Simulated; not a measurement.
# Honeycomb monolayer GaN, cell of 2 atoms

Wanted: energy, pressure and frontier levels of the defect-free cell (PBEsol, HSE06 and r²SCAN).

All numbers are computed with an electronic-structure code (PAW, plane waves).

### Step 1. The system as built

2 atoms (1 Ga, 1 N); a = 3.183 Å, b = 3.183 Å, c = 15.000 Å, α = 90.00°, β = 90.00°, γ = 120.00°.

The runs, in order: (2) PBEsol single point at a 9×9×1 mesh, on 7 threads of Arm Neoverse-V2; (3) HSE06 single point at a 9×9×1 mesh, on 7 threads of Arm Neoverse-V2; (4) r²SCAN single point at a 9×9×1 mesh, on 7 threads of Arm Neoverse-V2.

Structure file:

```
CELL_PARAMETERS angstrom
3.18255 0.00000 0.00000
-1.59127 2.75617 0.00000
0.00000 0.00000 15.00000
ATOMIC_POSITIONS crystal
Ga 0.33333 0.66667 0.50000
N 0.66667 0.33333 0.50000
```

### Step 2. PBEsol single point

Input file in.yaml:

```yaml
crystal:
  lattice:
    - [3.182550, 0.000000, 0.000000]
    - [-1.591275, 2.756169, 0.000000]
    - [0.000000, 0.000000, 15.000000]
  atoms:
    - { symbol: Ga, position: [0.333333, 0.666667, 0.500000] }
    - { symbol: N, position: [0.666667, 0.333333, 0.500000] }
kpoints:
  mp_grid: { grid: [9, 9, 1] }
  band_path: { path: [VBM, CBM], npoints: 2 }
hamiltonian:
  xc: pbesol
scf:
  occupations: { method: fermi_dirac, width: 0.01 }
output:
  forces: true
  eigenvalues: true
  stress: true
  populations: true
```

Only the run's report was kept, not its log:

| item | value |
| --- | --- |
| plane waves | 2607 |
| k points | 12 |
| bands | 13 |
| electrons | 18 |
| SCF iterations | 7 |
| free energy (eV) | -4121.9572 |
| E at zero smearing (eV) | -4121.9572 |
| Fermi energy (eV) | -1.693 |
| largest force (eV/Å) | 0.000 on atom 1 |
| pressure (GPa) | 0.00 |

It took 1.4 s on 7 threads of Arm Neoverse-V2, shared host; peak memory 0.59 GiB.

At a 9×9×1 mesh the filled levels end at -2.861 eV and the empty ones begin at -0.532 eV, a spacing of 2.33 eV.

Between the zone's band edges, which the band path joins, the gap is 2.329 eV.

### Step 3. HSE06 on the same atoms

Edit in.yaml of step 2 so:

```diff
@@ -12,3 +12,3 @@
 hamiltonian:
-  xc: pbesol
+  xc: hse06
 scf:
@@ -18,3 +18,2 @@
   eigenvalues: true
-  stress: true
   populations: true
```

The log of this run was not kept. Its report gave:

| item | value |
| --- | --- |
| plane waves | 2607 |
| k points | 12 |
| bands | 13 |
| electrons | 18 |
| SCF iterations | 13 |
| outer exchange loops | 2 |
| free energy (eV) | -4167.6033 |
| E at zero smearing (eV) | -4167.6033 |
| Fermi energy (eV) | -1.719 |
| largest force (eV/Å) | 0.000 on atom 1 |

Run time: 2.7 min. Hardware: 7 threads of Arm Neoverse-V2, shared host; peak memory 2.3 GiB.

Top filled level -3.500 eV, lowest empty level 0.055 eV: 3.56 eV apart at a 9×9×1 mesh.

Between the zone's band edges, which the band path joins, the gap is 3.555 eV.

### Step 4. r²SCAN on the same atoms

Edit in.yaml of step 3 so:

```diff
@@ -12,3 +12,3 @@
 hamiltonian:
-  xc: hse06
+  xc: r2scan
 scf:
```

The log of this run was not kept. Its report gave:

| item | value |
| --- | --- |
| plane waves | 3337 |
| k points | 12 |
| bands | 13 |
| electrons | 18 |
| SCF iterations | 7 |
| free energy (eV) | -4175.4741 |
| E at zero smearing (eV) | -4175.4741 |
| Fermi energy (eV) | -1.639 |
| largest force (eV/Å) | 0.000 on atom 1 |

Wall time 3 s (7 threads of Arm Neoverse-V2, shared host); peak memory 0.79 GiB.

At a 9×9×1 mesh the filled levels end at -3.014 eV and the empty ones begin at -0.270 eV, a spacing of 2.74 eV.

Between the zone's band edges, which the band path joins, the gap is 2.744 eV.

### Step 5. What came out

```
 level                     time  top filled to lowest empty (eV)  gap over the zone (eV)  energy (eV/atom)  pressure (GPa)
PBEsol    1.4 s (7 CPU threads)                             2.33                    2.33        -2060.9786            0.00
 HSE06  2.7 min (7 CPU threads)                             3.56                    3.56        -2083.8016               -
r²SCAN      3 s (7 CPU threads)                             2.74                    2.74        -2087.7371               -
```

**In words.** At the same k points, PBEsol gives a spacing 1.23 eV smaller and r²SCAN gives a spacing 0.81 eV smaller than the 3.56 eV of HSE06.
